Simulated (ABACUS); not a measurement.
# IrRu: equation of state with PBE

IrRu:

```
CELL_PARAMETERS angstrom
2.75769 0.00000 0.00000
0.00000 2.75769 0.00000
0.00000 0.00000 3.89974
ATOMIC_POSITIONS crystal
Ru 0.00000 0.00000 0.00000
Ir 0.50000 0.50000 0.50000
```

The cell was built by a generator and needn't be a form met in nature.

| Item | Value |
| --- | --- |
| Program | ABACUS 3.10.1 |
| Task | equation of state |
| Functional | PBE |
| Potentials or basis | PseudoDojo NC SR 0.4.1 PBE standard |
| Cutoff | 1143 eV |
| Density cutoff | 4572 eV |
| Basis | plane waves |
| k mesh | 7 × 7 × 5 |
| Occupations | fermi-dirac, width 0.05 eV |
| Spin | no spin polarisation |

```json
{"Equilibrium volume": "14.10 Å³/atom", "Bulk modulus at fixed shape and positions": "333 GPa", "Pressure derivative of the bulk modulus": "5.1 (rough: it moves with the points fitted)"}
```

Energy against volume, from the lowest point:
```
volume (Å³/atom)  energy (meV/atom)
          13.939               0.00
          14.532              10.65
          15.125              64.61
          15.718             152.04
```

All runs of the series together: 13 s on 4 threads of Intel(R) Xeon(R) 6975P-C (Granite Rapids), on a shared host.

Caveat: the cell was scaled at fixed shape and fractional positions, which overstates the stiffness of a crystal with free parameters, most of all of layers and chains. The run has no spin-orbit coupling, so splittings on Ir are missing.
